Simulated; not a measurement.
# Ra⁺ in [Rn] 7p1: an all-electron calculation

Aim: the levels, the sizes of the orbitals and the parts of the energy of the radium ion Ra+.

The numbers are computed with a radial shooting solver on a logarithmic mesh, Libxc functionals (Dirac Kohn-Sham, PBE, spin-unpolarised, spherical densities, finite nucleus; open shells fill j = l - 1/2 first), except any that are marked as measured or tabulated.

### 1 What is computed

```
element            : radium (Z = 88)
charge             : +1
electrons          : 87
configuration      : [Rn] 7p1
nuclear rms radius : 5.7211 fm
```

In the logs a row gives level, spin channel, occupation and eigenvalue; Etot, Ekin, Encl (electron-nucleus), Eh (Hartree) and Exc are energies, all in hartree; err is the last residual, it the number of iterations.

### 2 The run

Settings of this run:

```text
Z 88
configuration [Rn] 7p1
relativity Dirac
functional pbe,pbe
spin unpolarised
j_filling energy
nucleus finite rms 5.7211 fm
c 137.035999084
```

Standard output:

```text
1s1/2   1   2.0000       -3818.50278410
2s1/2   1   2.0000        -701.29172067
2p1/2   1   2.0000        -675.75625968
2p3/2   1   4.0000        -562.75385659
3s1/2   1   2.0000        -174.11028140
3p1/2   1   2.0000        -162.40350273
3p3/2   1   4.0000        -136.68190241
3d3/2   1   4.0000        -117.64996252
3d5/2   1   6.0000        -112.31520009
4s1/2   1   2.0000         -42.88804116
4p1/2   1   2.0000         -37.66652166
4p3/2   1   4.0000         -31.11883564
4d3/2   1   4.0000         -22.66478080
4d5/2   1   6.0000         -21.44826859
4f5/2   1   6.0000         -10.38341139
4f7/2   1   8.0000         -10.08095489
5s1/2   1   2.0000          -9.10437415
5p1/2   1   2.0000          -7.16013430
5p3/2   1   4.0000          -5.72444567
5d3/2   1   4.0000          -2.89589807
5d5/2   1   6.0000          -2.69198214
6s1/2   1   2.0000          -1.51909663
6p1/2   1   2.0000          -1.00352585
6p3/2   1   4.0000          -0.79358553
7p1/2   1   1.0000          -0.20794704
7p3/2   1   0.0000          -0.18435665
Etot -25038.427882832333
Ekin 29959.436031028272
Encl -63985.50023969585
Eh 9428.987602952646
Exc -441.35127711739983
err 1.3426329921549989e-08
it 14
```

### 3 Radial structure

Sizes of the orbitals, from the radial functions (bohr):

| level | occupation | energy (eV) | <r> | outermost maximum (interpolated) | 90 % within | nodes |
| --- | --- | --- | --- | --- | --- | --- |
| 1s1/2 | 2 | -103907 | 0.01457 | 0.00878 | 0.0269 | 0 |
| 2s1/2 | 2 | -19083.1 | 0.06046 | 0.0519 | 0.0954 | 1 |
| 2p1/2 | 2 | -18388.3 | 0.04921 | 0.0374 | 0.0829 | 0 |
| 2p3/2 | 4 | -15313.3 | 0.05890 | 0.0459 | 0.0957 | 0 |
| 3s1/2 | 2 | -4737.8 | 0.1572 | 0.146 | 0.232 | 2 |
| 3p1/2 | 2 | -4419.2 | 0.1480 | 0.136 | 0.224 | 1 |
| 3p3/2 | 4 | -3719.3 | 0.1655 | 0.152 | 0.248 | 1 |
| 3d3/2 | 4 | -3201.4 | 0.1431 | 0.118 | 0.223 | 0 |
| 3d5/2 | 6 | -3056.3 | 0.1484 | 0.122 | 0.229 | 0 |
| 4s1/2 | 2 | -1167.0 | 0.3438 | 0.327 | 0.493 | 3 |
| 4p1/2 | 2 | -1025.0 | 0.3430 | 0.323 | 0.497 | 2 |
| 4p3/2 | 4 | -846.79 | 0.3786 | 0.356 | 0.547 | 2 |
| 4d3/2 | 4 | -616.74 | 0.3779 | 0.345 | 0.561 | 1 |
| 4d5/2 | 6 | -583.64 | 0.3888 | 0.355 | 0.576 | 1 |
| 4f5/2 | 6 | -282.55 | 0.3850 | 0.306 | 0.602 | 0 |
| 4f7/2 | 8 | -274.32 | 0.3907 | 0.310 | 0.610 | 0 |
| 5s1/2 | 2 | -247.74 | 0.7326 | 0.690 | 1.04 | 4 |
| 5p1/2 | 2 | -194.84 | 0.7682 | 0.714 | 1.10 | 3 |
| 5p3/2 | 4 | -155.77 | 0.8494 | 0.787 | 1.21 | 3 |
| 5d3/2 | 4 | -78.801 | 0.9790 | 0.868 | 1.44 | 2 |
| 5d5/2 | 6 | -73.253 | 1.010 | 0.893 | 1.48 | 2 |
| 6s1/2 | 2 | -41.337 | 1.676 | 1.52 | 2.39 | 5 |
| 6p1/2 | 2 | -27.307 | 1.904 | 1.69 | 2.75 | 4 |
| 6p3/2 | 4 | -21.595 | 2.148 | 1.89 | 3.11 | 4 |
| 7p1/2 | 1 | -5.659 | 5.257 | 4.74 | 7.54 | 5 |
| 7p3/2 | 0 | -5.017 | 5.773 | 5.24 | 8.23 | 5 |

Radial density 4πr²ρ:

| r (bohr) | 4πr²ρ (e/bohr) |
| --- | --- |
| 0.000569 | 8.152 |
| 0.000934 | 16.50 |
| 0.00153 | 31.90 |
| 0.00250 | 56.96 |
| 0.00410 | 91.95 |
| 0.00674 | 124.6 |
| 0.0111 | 132.0 |
| 0.0180 | 117.9 |
| 0.0296 | 140.0 |
| 0.0486 | 167.0 |
| 0.0798 | 134.9 |
| 0.130 | 161.0 |
| 0.213 | 97.19 |
| 0.351 | 108.4 |
| 0.576 | 40.49 |
| 0.938 | 24.22 |
| 1.54 | 8.521 |
| 2.53 | 2.684 |
| 4.15 | 0.3700 |
| 6.76 | 0.1297 |

Radial Coulomb (F) and exchange (G) integrals, eV:

| integral | shells | value |
| --- | --- | --- |
| F0 | 7p1/2, 7p1/2 | 4.661 |
| F2 | 7p1/2, 7p1/2 | 2.579 |
| F0 | 7p1/2, 6p3/2 | 5.781 |
| F2 | 7p1/2, 6p3/2 | 1.562 |
| G0 | 7p1/2, 6p3/2 | 0.219 |
| G2 | 7p1/2, 6p3/2 | 0.374 |
| F0 | 7p1/2, 6p1/2 | 5.848 |
| F2 | 7p1/2, 6p1/2 | 1.378 |
| G0 | 7p1/2, 6p1/2 | 0.241 |
| G2 | 7p1/2, 6p1/2 | 0.333 |

X-ray form factor f at sin θ/λ (1/Å): 0.05: 85.51, 0.15: 78.11, 0.25: 69.61, 0.4: 58.86, 0.6: 47.94, 1: 33.39, 1.5: 22.58.

### 4 Summary of results

| quantity | value |
| --- | --- |
| total energy | -25038.4279 hartree |
| exchange-correlation share of it | 1.76 % |
| −T/E | 1.1965 |
| highest occupied level | 7p1/2, -5.659 eV |
| most extended occupied level | 7p1/2, <r> = 5.26 bohr |
| radius at density 0.001 e/bohr³ | 4.82 bohr |
| maxima of the radial density | 4 |

What this shows: The radial density shows 4 maxima for 7 occupied principal shells; where shells overlap, one shows as a shoulder or not at all. −T/E is 1.197: with relativity the kinetic term as defined here no longer equals −E. This is not the tabulated ground configuration, so its levels and sizes aren't those of the ground state, and no measured value stands beside it.

Timing: the run behind this took 0.19 s on one thread (processor not recorded).
